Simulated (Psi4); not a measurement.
# GeH4O2 (SMILES [OH][GeH2][OH]) at r2SCAN/cc-pVDZ

Aim: the vertical singlet–triplet gap of GeH4O2 at r2SCAN/cc-pVDZ, from 2 runs. 

Program for the calculation: Psi4 1.11.

### Step 1. The structure to begin with

GeH4O2 has 7 atoms, charge 0, and is taken as a singlet. SMILES: `[OH][GeH2][OH]`. Geometry: relaxed at PBE0-D4/def2-TZVP. This is one conformer, not always the lowest.

Bond lengths: O1–Ge2 1.776 Å, Ge2–O3 1.773 Å, O1–H4 0.959 Å, Ge2–H5 1.543 Å, Ge2–H6 1.525 Å, O3–H7 0.959 Å. Angles: O1–Ge2–O3 110.8°, O1–Ge2–H5 108.6°, O1–Ge2–H6 106.6°, O3–Ge2–H5 109.7°, O3–Ge2–H6 104.9°, Ge2–O1–H4 113.3°, Ge2–O3–H7 113.6°, H5–Ge2–H6 116.1°.

### Step 2. Energy and forces at r2SCAN/cc-pVDZ

The input, calc.py:

```python
import psi4

psi4.set_memory('2200 MB')
psi4.set_num_threads(1)
psi4.set_output_file('output.dat', False)

m = psi4.geometry("""
0 1
O
Ge 1 1.775697
O 2 1.773283 1 110.80889
H 1 0.959016 2 113.31688 3 -91.49828
H 2 1.542814 3 109.7308 1 -119.91567
H 2 1.524904 5 116.11333 1 -120.07556
H 3 0.959423 2 113.64464 6 -175.24423
units angstrom
symmetry c1
""")

psi4.set_options({
    'puream': True,
    'e_convergence': 1e-09,
    'd_convergence': 1e-08,
    'scf_type': 'pk',
    'dft_radial_points': 99,
    'dft_spherical_points': 590,
})

result, w = psi4.gradient("r2scan/cc-pVDZ", molecule=m, return_wfn=True)
psi4.oeprop(w, "LOWDIN_CHARGES", "MULLIKEN_CHARGES", "QUADRUPOLE")
print('gradient / Eh bohr^-1')
print(result.np.round(6))
print(f'energy = {w.energy():.10f} Eh')
```

Started as:

```bash
$ python calc.py
```

output.dat:

```text
[...]
  Running in c1 symmetry.
[...]
  Nuclear repulsion =  219.679536456981879
[...]
  Multiplicity = 1
[...]
  Nalpha       = 26
  Nbeta        = 26
[...]
    Number of basis functions: 75
[...]
   @RKS iter   1: -2229.06451406682663   -2.86792e+00   1.66302e-02 ADIIS/DIIS
[...]
   @RKS iter  11: -2229.77504145524745   -1.36424e-11   6.01645e-09 DIIS
[...]
  @RKS Final Energy: -2229.77504145524745
   => Energetics <=
    Nuclear Repulsion Energy =            219.6795364569818787
    One-Electron Energy =               -3541.7537261508441588
    Two-Electron Energy =                1189.9932276798640487
    DFT Exchange-Correlation Energy =     -97.6940794412494427
    Empirical Dispersion Energy =           0.0000000000000000
    VV10 Nonlocal Energy =                  0.0000000000000000
    Total Energy =                      -2229.7750414552474467
[...]
  -Total Gradient:
     Atom            X                  Y                   Z
    ------   -----------------  -----------------  -----------------
       1        0.010071303805    -0.000503803107     0.007139022634
       2       -0.003272968697    -0.007369498921    -0.004521755195
       3        0.009607773698     0.005521311964    -0.006078029684
       4       -0.008244062290    -0.000088916515     0.002216036756
       5       -0.000540108826    -0.001237277174    -0.000846578164
       6        0.000126586999     0.000729720518     0.000267621322
       7       -0.007652217790     0.002987857471     0.001836295169
[...]
 Multipole Moments:
 ------------------------------------------------------------------------------------
     Multipole            Electronic (a.u.)      Nuclear  (a.u.)        Total (a.u.)
 ------------------------------------------------------------------------------------
 L = 1.  Multiply by 2.5417464519 to convert [e a0] to [Debye]
 Dipole X            :         -0.6179340            1.6083680            0.9904340
 Dipole Y            :          2.2839889           -2.1251327            0.1588563
 Dipole Z            :          1.6512556           -1.6736519           -0.0223962
 Magnitude           :                                                    1.0033426
 L = 2.  Multiply by 1.3450342976 to convert [e a0^2] to [Debye ang]
 Quadrupole XX       :        -37.3105011           17.1342286          -20.1762725
 Quadrupole XY       :          2.0441849           -4.1436130           -2.0994281
[...]
  Mulliken Charges: (a.u.)
   Center  Symbol    Alpha    Beta     Spin     Total
       1     O     4.20651  4.20651  0.00000 -0.41302
       2    GE    15.67815 15.67815  0.00000  0.64369
       3     O     4.20459  4.20459  0.00000 -0.40918
       4     H     0.41461  0.41461  0.00000  0.17077
       5     H     0.55233  0.55233  0.00000 -0.10465
       6     H     0.52896  0.52896  0.00000 -0.05792
       7     H     0.41484  0.41484  0.00000  0.17032
   Total alpha = 26.00000, Total beta = 26.00000, Total charge = -0.00000
  Lowdin Charges: (a.u.)
[...]
```

The script printed:

```text
gradient / Eh bohr^-1
[[ 1.0071e-02 -5.0400e-04  7.1390e-03]
 [-3.2730e-03 -7.3690e-03 -4.5220e-03]
 [ 9.6080e-03  5.5210e-03 -6.0780e-03]
 [-8.2440e-03 -8.9000e-05  2.2160e-03]
 [-5.4000e-04 -1.2370e-03 -8.4700e-04]
 [ 1.2700e-04  7.3000e-04  2.6800e-04]
 [-7.6520e-03  2.9880e-03  1.8360e-03]]
energy = -2229.7750414552 Eh
```

Run time: 42 s. Hardware: 1 thread of AMD EPYC 9R45 (Zen 5), shared host; peak memory 1.4 GiB.

### Step 3. The triplet at the same level

The input, geh4o2.xyz:

```xyz
7
GeH4O2
O     -1.491300    -0.416000    -0.173900
Ge     0.023500     0.377000     0.305300
O      1.347400    -0.798900     0.400600
H     -1.634900    -0.418700    -1.122100
H      0.363400     1.460500    -0.739100
H     -0.172500     0.863100     1.737300
H      1.625600    -1.135200    -0.453800
```

The input, run.py:

```python
import psi4

psi4.set_memory('2200 MB')
psi4.set_num_threads(1)
psi4.set_output_file('geh4o2.out', False)

with open('geh4o2.xyz') as f:
    atoms = ''.join(f.readlines()[2:])
geom = psi4.geometry('0 3\n' + atoms + 'symmetry c1')

psi4.set_options({
    'basis': 'cc-pVDZ',
    'reference': 'uks',
    'puream': True,
    'e_convergence': 1e-09,
    'd_convergence': 1e-08,
    'scf_type': 'pk',
    'dft_radial_points': 99,
    'dft_spherical_points': 590,
    'maxiter': 100,
})

e_tot, wfn = psi4.gradient("R2SCAN", return_wfn=True)
psi4.oeprop(wfn, "QUADRUPOLE", "DIPOLE", "WIBERG_LOWDIN_INDICES", title="R2SCAN")
print('gradient / Eh bohr^-1')
print(e_tot.np.round(6))
print(f'energy = {wfn.energy():.10f} Eh')
```

Started as:

```bash
$ python run.py
```

geh4o2.out:

```text
[...]
  Running in c1 symmetry.
[...]
  Nuclear repulsion =  219.679499594560724
[...]
  Multiplicity = 3
[...]
  Nalpha       = 27
  Nbeta        = 25
[...]
    Number of basis functions: 75
[...]
   @UKS iter   1: -2228.72005476921959   -2.52346e+00   1.67797e-02 DIIS/ADIIS
[...]
   @UKS iter  23: -2229.52414672994701    3.18323e-12   4.85879e-09 DIIS
[...]
   @S^2 Observed:                2.006599329E+00
[...]
  @UKS Final Energy: -2229.52414672994701
   => Energetics <=
    Nuclear Repulsion Energy =            219.6794995945607241
    One-Electron Energy =               -3540.4458226063816255
    Two-Electron Energy =                1188.8306812425894350
    DFT Exchange-Correlation Energy =     -97.5885049607153690
    Empirical Dispersion Energy =           0.0000000000000000
    VV10 Nonlocal Energy =                  0.0000000000000000
    Total Energy =                      -2229.5241467299470060
  UHF NO Occupations:
  HONO-2 :   25  A 1.9981646
  HONO-1 :   26  A 1.0000000
[...]
  -Total Gradient:
     Atom            X                  Y                   Z
    ------   -----------------  -----------------  -----------------
       1        0.052785060780     0.019199918250    -0.020656752322
       2        0.011431621433    -0.051748093596     0.013168561808
       3       -0.057329082244     0.029478113891    -0.071001944089
       4        0.003641234986    -0.000075439350     0.029490703744
       5       -0.000714578219    -0.012900902104    -0.006585892218
       6        0.001040247704    -0.004179219983     0.000284120825
       7       -0.010807441164     0.020158943947     0.055190252374
[...]
 Multipole Moments:
 ------------------------------------------------------------------------------------
     Multipole            Electronic (a.u.)      Nuclear  (a.u.)        Total (a.u.)
 ------------------------------------------------------------------------------------
 L = 1.  Multiply by 2.5417464519 to convert [e a0] to [Debye]
 Dipole X            :          0.0546150           -0.0702225           -0.0156074
 Dipole Y            :          2.7237748           -2.3478850            0.3758898
 Dipole Z            :          1.7132918           -2.0944336           -0.3811417
 Magnitude           :                                                    0.5355425
 L = 2.  Multiply by 1.3450342976 to convert [e a0^2] to [Debye ang]
 Quadrupole XX       :       -157.4906711          135.0211640          -22.4695071
 Quadrupole XY       :         14.4987997          -14.7485662           -0.2497665
[...]
```

The script printed:

```text
gradient / Eh bohr^-1
[[ 5.2785e-02  1.9200e-02 -2.0657e-02]
 [ 1.1432e-02 -5.1748e-02  1.3169e-02]
 [-5.7329e-02  2.9478e-02 -7.1002e-02]
 [ 3.6410e-03 -7.5000e-05  2.9491e-02]
 [-7.1500e-04 -1.2901e-02 -6.5860e-03]
 [ 1.0400e-03 -4.1790e-03  2.8400e-04]
 [-1.0807e-02  2.0159e-02  5.5190e-02]]
energy = -2229.5241467299 Eh
```

Wall time 90 s (1 thread of AMD EPYC 9R45 (Zen 5), shared host); peak memory 1.4 GiB.

### Step 4. Results

At r2SCAN/cc-pVDZ:

```
                                        quantity           value
                           singlet: total energy  -2229.77504 Eh
                          singlet: dipole moment          2.55 D
                            singlet: HOMO energy        -7.09 eV
                            singlet: LUMO energy         0.42 eV
                          singlet: HOMO–LUMO gap         7.51 eV
               singlet: largest force on an atom      0.650 eV/Å
                           triplet: total energy  -2229.52415 Eh
                          triplet: dipole moment          1.36 D
     triplet: HOMO energy (highest over α and β)        -1.15 eV
                                   triplet: ⟨S²⟩           2.007
               triplet: largest force on an atom      4.931 eV/Å
vertical energy of the triplet above the singlet        6.827 eV
```

**Reading.** At this shape the triplet lies 6.83 eV (659 kJ/mol) above the singlet. The largest force (singlet) is 0.65 eV/Å: the shape isn't a stationary point for this species at this level.
